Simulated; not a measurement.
# In2O3: relaxing the atoms, part 3 of 3

The task, for In2O3: 5 runs in a chain (relaxing the atoms).

DFT LDA, scalar-relativistic, plane waves, PAW. The steps go on from the part before.

## 6. Relaxing the atoms

Contents of input.yaml:

```yaml
crystal:
  lattice:
    - [2.67088973, 1.54203891, 4.38785273]
    - [-2.67088973, 1.54203891, 4.38785273]
    - [0.0, -3.08407781, 4.38785273]
  atoms:
    - { symbol: In, position: [0.3640403, 0.3640403, 0.3640403] }
    - { symbol: In, position: [0.1359597, 0.1359597, 0.1359597] }
    - { symbol: In, position: [0.6359597, 0.6359597, 0.6359597] }
    - { symbol: In, position: [0.8640403, 0.8640403, 0.8640403] }
    - { symbol: O, position: [0.5411512, 0.9588487, 0.25] }
    - { symbol: O, position: [0.25, 0.5411513, 0.9588487] }
    - { symbol: O, position: [0.9588488, 0.25, 0.5411511] }
    - { symbol: O, position: [0.4588488, 0.0411512, 0.75] }
    - { symbol: O, position: [0.75, 0.4588487, 0.0411513] }
    - { symbol: O, position: [0.0411511, 0.75, 0.4588489] }
scf:
  occupations: { method: fixed }
output:
  forces: true
  stress: true
hamiltonian:
  xc: lda
kpoints:
  mp_grid: { grid: [5, 5, 5] }
relax:
  f_tol: 0.01
```

Started as:

```console
> dft run input.yaml --threads 8 --pin off --max-ram 18432MiB --backend cpu --events-out ev --progress --plain --runs-dir out
```

Log:

```text
Warning: the atoms were moved onto the symmetric positions of the space group found under crystal.symmetry.tolerance 1.0e-5 (fractional; no operation is sought that the atoms, as they stand in a round, miss by more than twice it, and no atom is moved by as much as it), and the run uses the moved positions. Before a round's move an operation carried an atom to 1.08e-6 Å from where it should land, the largest such distance. Atom 9 (counting from 0) moved farthest, by 6.23e-7 Å; the longest move in fractions of the cell, of whichever atom, is 0.01 of the tolerance, in 1 round. To run the atoms as typed, lower crystal.symmetry.tolerance until the operations that they miss are no longer found, or set crystal.symmetry.detect: false (a key that needs symmetry detection or time reversal refuses this as the deck is read). The positions used, in the order of the run's atom list: position: [0.36404030000000004, 0.36404030000000004, 0.3640403]; position: [0.13595970000000002, 0.13595970000000002, 0.1359597]; position: [0.6359597, 0.6359597, 0.6359597]; position: [0.8640403, 0.8640403, 0.8640403]; position: [0.5411512166666668, 0.9588487833333333, 0.25]; position: [0.25000000000000006, 0.5411512166666668, 0.9588487833333333]; position: [0.9588487833333333, 0.25000000000000006, 0.5411512166666667]; position: [0.45884878333333334, 0.04115121666666672, 0.75]; position: [0.7500000000000001, 0.45884878333333334, 0.041151216666666685]; position: [0.041151216666666705, 0.7500000000000001, 0.4588487833333333]; The lattice was moved too: crystal.lattice keeps the space group found at crystal.symmetry.tolerance 1.0e-5 only nearly: the operation that it misses by the most changes a squared length by the fraction 2.68e-9. The run uses the lattice that is a stretch of the typed one, with no rotation, onto the one that keeps every operation to a double's rounding (on a very oblique basis the stretch itself rounds by more); the deck's lattice vector that moved farthest moved by 3.30e-9 Å. To run the lattice as typed, set crystal.symmetry.tolerance under 2.67e-9, the least fraction by which an operation that the lattice misses changes a squared length (the same key also sets how far an atom may lie from its image, so lowering it can lose operations that the atoms keep only within it), or set crystal.symmetry.detect: false, as for the atoms. crystal.lattice made exact, in Å and degrees: [[2.670889731797314, 1.5420389072956535, 4.387852729414277], [-2.670889731797314, 1.5420389072956535, 4.387852729414277], [0.0, -3.084077809591307, 4.387852731171445]]. Pasted over the deck's crystal.lattice, beside positions in fractional coordinates, it runs the same cell (given as lengths and angles, that cell in the form's own orientation, a rigid turn of the misfit's size from the one run here, for which a checkpoint.post_process_only pass over this run's state can be refused: where this run relaxes nothing, give such a pass this deck's own crystal.lattice, as typed; behind a relaxation, as crystal.lattice, the state's own cell, identity.cell in its checkpoint.json), and a matrix so pasted ends this notice, except on a very skew basis of the lattice, where the rounding of the pasted numbers themselves can read as a misfit: the cell is then moved again, and that move is told again. The lattice as run is in this notice's lattice.as_run_ang field (Run.prep()["deck_notices"] in Python, the deck_notice line of an events file, deck_notices of dft run --dry-run=json, or deck_notices in record.json in the deck's checkpoint.write directory).
Warning: output.stress: scf.convergence.dr2_threshold = 1e-7 eV (the SCF's general default) is looser than the 1e-9 eV advised for a printed stress (1e-10 eV for each atom of the cell: 10). What an SCF threshold leaves in a stress goes as its square root, and in the free energy as the threshold itself, and one threshold admits the most on a small cell: of the crystals measured, under no hybrid functional and no lock of the moments, on runs that ended without the residual-converged pass, on stresses that held no estimate of that error, the worst erred by over 100 MPa in a component at 1e-7 eV an atom and by under 5 at 1e-10. Every solve of this run answers to scf.convergence.dr2_threshold, and the tensor of one is reported: a single SCF on the reported geometry and on this run's grids (its basis.xc_grid and basis.ecutrho_ratio typed), with scf.convergence.dr2_threshold at 1e-9 eV or tighter, prints it and tightens no other solve. Else set scf.convergence.dr2_threshold to 1e-9 eV or tighter. The threshold is an SCF's pass mark: one that does not reach it within its budget of iterations ends unconverged, or closes short of it on a stop that the run arms, and scf.convergence.dr2_threshold's page says what that costs each kind of run
Warning: RAYON_NUM_THREADS=8 ignored (pool sized by the plan → 8); use --threads N
Engine: dft, aarch64-unknown-linux-gnu
Pseudopotentials: kind: paw
Pseudopotential: In, paw, valence charge 13, recommended cutoff 420 eV (normal), In.paw
Pseudopotential: O, paw, valence charge 6, recommended cutoff 420 eV (normal), O.paw
Functional definition: SPW92
  exchange = slater_x
  correlation = pw_c
Crystal: 10 atoms, lattice volume = 108.431 Å³
Basis set: ecut = 420 eV, 2097 PW (Γ)
Bands: 54, of which v1, the nominal top of the filled ones, is band 44 counted from 1 (43 counted from 0)
Symmetry: 12 space group operations
Space group: R-3c (ITA 167), of the structure as read, at distance tolerance 4.8e-5 Å
k-points: 19 of 125
Non-local potential: In, projectors of the file, l = 0: 2, l = 1: 2, l = 2: 2, l = 3: 2
Non-local potential: O, projectors of the file, l = 0: 2, l = 1: 2, l = 2: 1
PAW form: soft (Blöchl's): semilocal exchange-correlation on the pseudo side does not see the compensation charge
PAW frozen core: In, regenerated for the run's functional, and the local potential with it (the file was generated under x = pbe(κ = 0.804, μ = 0.2195149727645171), c = pbe(β = 0.06672455060314922))
PAW frozen core: O, regenerated for the run's functional, and the local potential with it (the file was generated under x = pbe(κ = 0.804, μ = 0.2195149727645171), c = pbe(β = 0.06672455060314922))
PAW one-centre angular grid: In, 590 points (default); XC on 64 Gauss nodes
PAW one-centre angular grid: O, 110 points (default); XC on 64 Gauss nodes
Initial density: superposition of atomic densities (neutral atoms: chi_scale 0, normalization atom), corrected by the library's trained network
Initial wavefunctions: pseudopotential atomic-orbital guess
Functional: x = slater, c = lda
SCF iter   1: F=—  HF=-25160.191649 eV  |F-HF|=—  |Δ(HF+E_count)|=         —  Δρ=1.96e-2  dr2=3.21e-1  ethr=1.77e-3  ⟨swp⟩=4.6  Hψ=3801  notcnv=0  defer=150
preconditioner: auto → Resta (q_TF=auto, 2.635 Å⁻¹)  ε∞=4.9  [insulator: Δε(μ)=1.767 eV  Ē_g=17.026 eV  n_scr=26 (ndim 8)  ℏωp=33.5 eV  f_vac=0.000  ε∞_Penn≈4.9]
SCF iter   2: F=—  HF=-25160.096210 eV  |F-HF|=—  |Δ(HF+E_count)|=   9.54e-2  Δρ=5.34e-3  dr2=1.52e-2  ethr=3.65e-4  ⟨swp⟩=2.3  Hψ=1607  notcnv=0  defer=152
SCF iter   3: F=—  HF=-25160.091221 eV  |F-HF|=—  |Δ(HF+E_count)|=   4.99e-3  Δρ=1.94e-3  dr2=2.32e-3  ethr=1.73e-5  ⟨swp⟩=2.0  Hψ=1690  notcnv=0  defer=95
automatic band count: iteration 3 solves 51 bands in place of 54: the levels show a gap, and the empty bands left out lie too high to hold charge; the band table lists the bands solved (type scf.n_extra_bands for more)
SCF iter   4: F=—  HF=-25160.090457 eV  |F-HF|=—  |Δ(HF+E_count)|=   7.64e-4  Δρ=4.71e-4  dr2=1.24e-4  ethr=2.64e-6  ⟨swp⟩=2.7  Hψ=1647  notcnv=0  defer=95
SCF iter   5: F=—  HF=-25160.090435 eV  |F-HF|=—  |Δ(HF+E_count)|=   2.16e-5  Δρ=6.59e-5  dr2=2.67e-6  ethr=1.41e-7  ⟨swp⟩=1.7  Hψ=1157  notcnv=0  defer=95
SCF iter   6: F=-25160.090436 eV  HF=-25160.090436 eV  |F-HF|=2.74e-8  |Δ(HF+E_count)|=   6.16e-7  Δρ=8.40e-6  dr2=8.43e-8  ethr=2.84e-9  ⟨swp⟩=3.8  Hψ=3002  notcnv=0
SCF 1 converged in 6 iterations: F = -25160.090436 eV  dr2 = 8.43e-8
relax step   1: F+E_penalty+E_count = -25160.09043562 eV  Δ(F+E_penalty+E_count) = +0.000e0 eV  max|allowed force component| = 9.911e-3 eV/Å  Δτ_max = 0.0000 Å  (6 SCF iters, dr2 threshold 2.50e-6 eV, accepted)
Initial density: handed on by an earlier stage of this run
Initial wavefunctions: those handed on with the density
iter 1 solved again at ethr=9.59e-11 eV; its pass at ethr=3.10e-3 eV (dr2=8.44e-8 eV) is discarded
SCF iter   1: F=—  HF=-25160.090436 eV  |F-HF|=—  |Δ(HF+E_count)|=         —  Δρ=8.38e-6  dr2=8.43e-8  ethr=9.59e-11  ⟨swp⟩=1.0  Hψ=2442  notcnv=0  defer=45
automatic band count: iteration 1 solves 51 bands in place of 54: the levels show a gap, and the empty bands left out lie too high to hold charge; the band table lists the bands solved (type scf.n_extra_bands for more)
preconditioner: auto → Resta (q_TF=auto, 2.635 Å⁻¹)  ε∞=5.3  [insulator: Δε(μ)=1.927 eV  Ē_g=16.115 eV  n_scr=26 (ndim 8)  ℏωp=33.5 eV  f_vac=0.000  ε∞_Penn≈5.3]
SCF iter   2: F=-25160.090436 eV  HF=-25160.090436 eV  |F-HF|=5.57e-9  |Δ(HF+E_count)|=   5.08e-9  Δρ=4.57e-6  dr2=2.92e-8  ethr=9.58e-11  ⟨swp⟩=3.0  Hψ=2717  notcnv=0
SCF 2 converged in 2 iterations: F = -25160.090436 eV  dr2 = 2.92e-8
relax step   2: F+E_penalty+E_count = -25160.09043564 eV  Δ(F+E_penalty+E_count) = -1.661e-8 eV  max|allowed force component| = 9.969e-3 eV/Å  Δτ_max = 0.0000 Å  (2 SCF iters, accepted)
SCF converged after 2 iterations
Free energy (F): -25160.090436 eV
Harris-Foulkes:  -25160.090436 eV  (|F-HF|=5.57e-9)
Internal energy: -25160.090436 eV  (E = F + TS)
E sigma→0 (E₀):  -25160.090436 eV
Fermi energy:    11.212260 eV
--- Per-component energies (eV) ---
  E_band       = 220.963460
  E_kinetic    = 2061.966869
  E_local      = -5252.040506  (includes V_loc(G=0)·N_el)
  E_nonlocal   = 1803.502289
  E_hartree    = 2026.787359
  E_xc         = -1292.515729
  E_vxc        = -969.588978  (∫ρ·V_xc dr)
  E_paw        = -16973.835530  (= ΣΔE_a)
  E_vpaw       = -1476.476432  (= ΣTr[D̂ρ^β])
  E_aug_tail   = 0.015379  (compensation charges beyond the density's cutoff)
  E_ewald      = -7535.690241
  E_core_change = 1.719675  (= ΣΔE_core)
  E_smearing   = -0.000000  (= −TS)
  E_closure    = 0.000000  (closes the sum)
  Σ components = -25160.090436   (vs F -25160.090436, Δ=0.00e0)
--- Forces (eV/Å), atoms counted from 1 ---
  atom   1  In     0.00000000    -0.00000000    -0.00996933
  atom   2  In     0.00000000     0.00000000     0.00996933
  atom   3  In     0.00000000     0.00000000     0.00996933
  atom   4  In     0.00000000    -0.00000000    -0.00996933
  atom   5  O      0.00487295     0.00000000     0.00000000
  atom   6  O     -0.00243648     0.00422010    -0.00000000
  atom   7  O     -0.00243648    -0.00422010     0.00000000
  atom   8  O     -0.00487295     0.00000000     0.00000000
  atom   9  O      0.00243648    -0.00422010     0.00000000
  atom  10  O      0.00243648     0.00422010    -0.00000000
  max |Σ_I F_I| component: 9.11e-18 eV/Å
--- Stress (GPa, compression-positive) ---
       28.909580      -0.000000       0.000000
       -0.000000      28.909580       0.000000
        0.000000       0.000000      29.238524
  P = ⅓ Tr σ = 29.0192 GPa (290.192 kbar)
--- Relaxed structure (2 steps of the walk, 2 accepted, 0 SCFs on fresh bases) ---
  F+E_penalty+E_count = -25160.09043564 eV   max|allowed force component| = 9.969e-3 eV/Å
  atoms:
    - { symbol: In, position: [0.3640403, 0.3640403, 0.3640403] }
    - { symbol: In, position: [0.13595970000000002, 0.13595970000000002, 0.1359597] }
    - { symbol: In, position: [0.6359597, 0.6359597, 0.6359596999999999] }
    - { symbol: In, position: [0.8640403, 0.8640403, 0.8640403] }
    - { symbol: O, position: [0.5411512166666667, 0.9588487833333333, 0.24999999999999994] }
    - { symbol: O, position: [0.2500000000000001, 0.5411512166666668, 0.9588487833333335] }
    - { symbol: O, position: [0.9588487833333335, 0.24999999999999994, 0.5411512166666668] }
    - { symbol: O, position: [0.45884878333333323, 0.0411512166666666, 0.75] }
    - { symbol: O, position: [0.75, 0.45884878333333323, 0.0411512166666666] }
    - { symbol: O, position: [0.04115121666666666, 0.7500000000000001, 0.4588487833333333] }
```

Run time: 2.4 s. Hardware: 8 threads of Arm Neoverse N1, shared host; peak memory 0.59 GiB.

Relaxation path:

```csv
step,E - E(step 1) (eV/cell),largest force component (eV/Å)
1,0.0000,0.0099
2,0.0000,0.0100
```

Step 1 is the start.

## 7. Results

What follows sums up all 3 parts.

```
step  volume (Å³/atom)  pressure (GPa)  energy above the lowest (meV/atom)  gap on the mesh (eV)   time
   2             12.41            -0.5                                 0.0                  1.27    4 s
   3             12.09             4.3                                 3.8                   n/a  2.7 s
   4             11.79             9.3                                16.4                   n/a  2.6 s
   5             11.28            19.2                                61.4                  1.79  4.2 s
   6             10.84            29.0                               127.7                   n/a  2.4 s
```


These are semilocal Kohn-Sham gaps, which aren't the measured quantity. Such gaps usually fall short of the measured ones.
